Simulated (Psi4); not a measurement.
**B3LYP/3-21G (sweep point 2) run of GaH3Cl− ([GaClH3]-)**

Aim: the vertical ionisation energy of GaH3Cl− ([GaClH3]-) at B3LYP/3-21G (sweep point 2), from 2 runs. 

Program for the calculation: Psi4 1.11.

### 1 The structure to begin with

GaH3Cl−: 5 atoms, total charge -1, spin state singlet. As SMILES, `[H][Ga-]([H])([H])[Cl]`. The shape comes from GFN2-xTB, which is rough for such elements, and wasn't checked as a minimum.

Bond lengths: Ga1–Cl2 2.091 Å, Ga1–H3 1.572 Å, Ga1–H4 1.573 Å, Ga1–H5 1.572 Å. Angles: Cl2–Ga1–H3 109.8°, Cl2–Ga1–H4 109.1°, Cl2–Ga1–H5 109.3°, H3–Ga1–H4 109.5°, H3–Ga1–H5 109.7°, H4–Ga1–H5 109.4°.

### 2 A single-point energy at B3LYP/3-21G (sweep point 2)

Contents of job.in:

```
memory 1600 mb

molecule geom {
  -1 1
  Ga     0.00519675    -0.00175745    -0.19768425
  Cl     0.01424853    -0.03369382     3.75303388
  H      2.79834424     0.02254443    -1.21072863
  H     -1.41455449     2.43217201    -1.14732832
  H     -1.40321613    -2.41926518    -1.19729268
  units au
  symmetry c1
}

set globals {
  basis                3-21G
  puream               true
  scf_type             pk
  dft_radial_points    99
  dft_spherical_points 590
}

E, wfn = energy('b3lyp', return_wfn=True)
```

On the command line:

```sh
psi4 -i job.in -o job.out -n 1
```

job.out:

```text
[...]
  Running in c1 symmetry.
[...]
  Nuclear repulsion =  174.280749125555189
[...]
  Multiplicity = 1
[...]
  Nalpha       = 26
  Nbeta        = 26
[...]
    Number of basis functions: 41
[...]
   @RKS iter   1: -2374.66521269726672   -2.86112e+00   1.93991e-02 DIIS/ADIIS
[...]
   @RKS iter   7: -2375.31482264131546   -1.69694e-07   9.94332e-07 DIIS
[...]
    Orbital Energies [Eh]
    ---------------------
    Doubly Occupied:
       1A   -369.881375     2A   -100.581717     3A    -45.445227
       4A    -40.105972     5A    -40.105326     6A    -40.105318
       7A     -9.152935     8A     -6.921736     9A     -6.915980
      10A     -6.915969    11A     -5.188507    12A     -3.454475
      13A     -3.449636    14A     -3.449617    15A     -0.606734
      16A     -0.475358    17A     -0.475276    18A     -0.471797
      19A     -0.465609    20A     -0.465528    21A     -0.255297
      22A     -0.134179    23A     -0.132923    24A     -0.132800
      25A     -0.067038    26A     -0.066452
[...]
  @RKS Final Energy: -2375.31482264131546
   => Energetics <=
    Nuclear Repulsion Energy =            174.2807491255551895
    One-Electron Energy =               -3668.9345062617398980
    Two-Electron Energy =                1203.6040969699006382
    DFT Exchange-Correlation Energy =     -84.2651624750315449
    Empirical Dispersion Energy =           0.0000000000000000
    VV10 Nonlocal Energy =                  0.0000000000000000
    Total Energy =                      -2375.3148226413154589
[...]
 Multipole Moments:
 ------------------------------------------------------------------------------------
     Multipole            Electronic (a.u.)      Nuclear  (a.u.)        Total (a.u.)
 ------------------------------------------------------------------------------------
 L = 1.  Multiply by 2.5417464519 to convert [e a0] to [Debye]
 Dipole X            :          0.0256694           -0.0152881            0.0103813
 Dipole Y            :         -0.0181394            0.0109330           -0.0072064
 Dipole Z            :          0.3976509           -0.2747621            0.1228888
 Magnitude           :                                                    0.1235369
[...]
```

Wall time 3.3 s (1 thread of Intel Xeon 6975P-C (Granite Rapids), shared host); peak memory 0.48 GiB.

### 3 Doublet neutral GaH3Cl, same level

Contents of input.inp:

```
memory 1600 mb

molecule {
  0 2
  Ga     0.00519675    -0.00175745    -0.19768425
  Cl     0.01424853    -0.03369382     3.75303388
  H      2.79834424     0.02254443    -1.21072863
  H     -1.41455449     2.43217201    -1.14732832
  H     -1.40321613    -2.41926518    -1.19729268
  units bohr
  symmetry c1
}

set {
  basis 3-21G
  reference uks
  puream true
  scf_type pk
  dft_radial_points 99
  dft_spherical_points 590
  maxiter 150
}

energy("b3lyp")
```

On the command line:

```sh
psi4 -n 1 input.inp input.out
```

input.out:

```text
[...]
  Running in c1 symmetry.
[...]
  Nuclear repulsion =  174.280749125555189
[...]
  Multiplicity = 2
[...]
  Nalpha       = 26
  Nbeta        = 25
[...]
    Number of basis functions: 41
[...]
   @UKS iter   1: -2374.50470288317365   -2.70061e+00   1.98659e-02 ADIIS/DIIS
[...]
   @UKS iter  15: -2375.15772014312097   -1.10463e-08   9.04666e-07 DIIS
[...]
   @S^2 Observed:                7.575150714E-01
[...]
    Orbital Energies [Eh]
    ---------------------
    Alpha Occupied:
       1A   -370.142873     2A   -100.835798     3A    -45.707339
       4A    -40.368668     5A    -40.367449     6A    -40.366740
       7A     -9.406579     8A     -7.175321     9A     -7.173422
      10A     -7.167042    11A     -5.448648    12A     -3.714405
      13A     -3.711970    14A     -3.707371    15A     -0.857232
      16A     -0.739500    17A     -0.733009    18A     -0.730181
      19A     -0.724647    20A     -0.724366    21A     -0.513156
      22A     -0.397721    23A     -0.374304    24A     -0.366611
      25A     -0.337286    26A     -0.303775
    Alpha Virtual:
[...]
  @UKS Final Energy: -2375.15772014312097
   => Energetics <=
    Nuclear Repulsion Energy =            174.2807491255551895
    One-Electron Energy =               -3655.9516112599903863
    Two-Electron Energy =                1190.5164713218464385
    DFT Exchange-Correlation Energy =     -84.0033293305324946
    Empirical Dispersion Energy =           0.0000000000000000
    VV10 Nonlocal Energy =                  0.0000000000000000
    Total Energy =                      -2375.1577201431209687
[...]
 Multipole Moments:
 ------------------------------------------------------------------------------------
     Multipole            Electronic (a.u.)      Nuclear  (a.u.)        Total (a.u.)
 ------------------------------------------------------------------------------------
 L = 1.  Multiply by 2.5417464519 to convert [e a0] to [Debye]
 Dipole X            :         -0.1987948           -0.0152881           -0.2140829
 Dipole Y            :          0.3106669            0.0109330            0.3215998
 Dipole Z            :         -0.2308074           -0.2747621           -0.5055695
 Magnitude           :                                                    0.6362849
[...]
```

Run time: 7.2 s. Hardware: 1 thread of Intel Xeon 6975P-C (Granite Rapids), shared host; peak memory 0.48 GiB.

### 4 Summary of results

At B3LYP/3-21G (sweep point 2):

```
                                                              quantity           value
                                         singlet GaH3Cl−: total energy  -2375.31482 Eh
                                          singlet GaH3Cl−: HOMO energy        -1.81 eV
                                          singlet GaH3Cl−: LUMO energy         5.57 eV
singlet GaH3Cl−: HOMO–LUMO gap (to an unbound level, set by the basis)         7.38 eV
                                  doublet neutral GaH3Cl: total energy  -2375.15772 Eh
                                 doublet neutral GaH3Cl: dipole moment          1.62 D
            doublet neutral GaH3Cl: HOMO energy (highest over α and β)        -7.80 eV
             doublet neutral GaH3Cl: LUMO energy (lowest over α and β)        -6.74 eV
                                          doublet neutral GaH3Cl: ⟨S²⟩           0.758
                   vertical detachment energy (to the doublet neutral)        4.275 eV
```

In words: The vertical ionisation energy comes to 4.27 eV (412 kJ/mol). The negative HOMO energy of the first species, 1.81 eV, lies 2.47 eV below that difference.
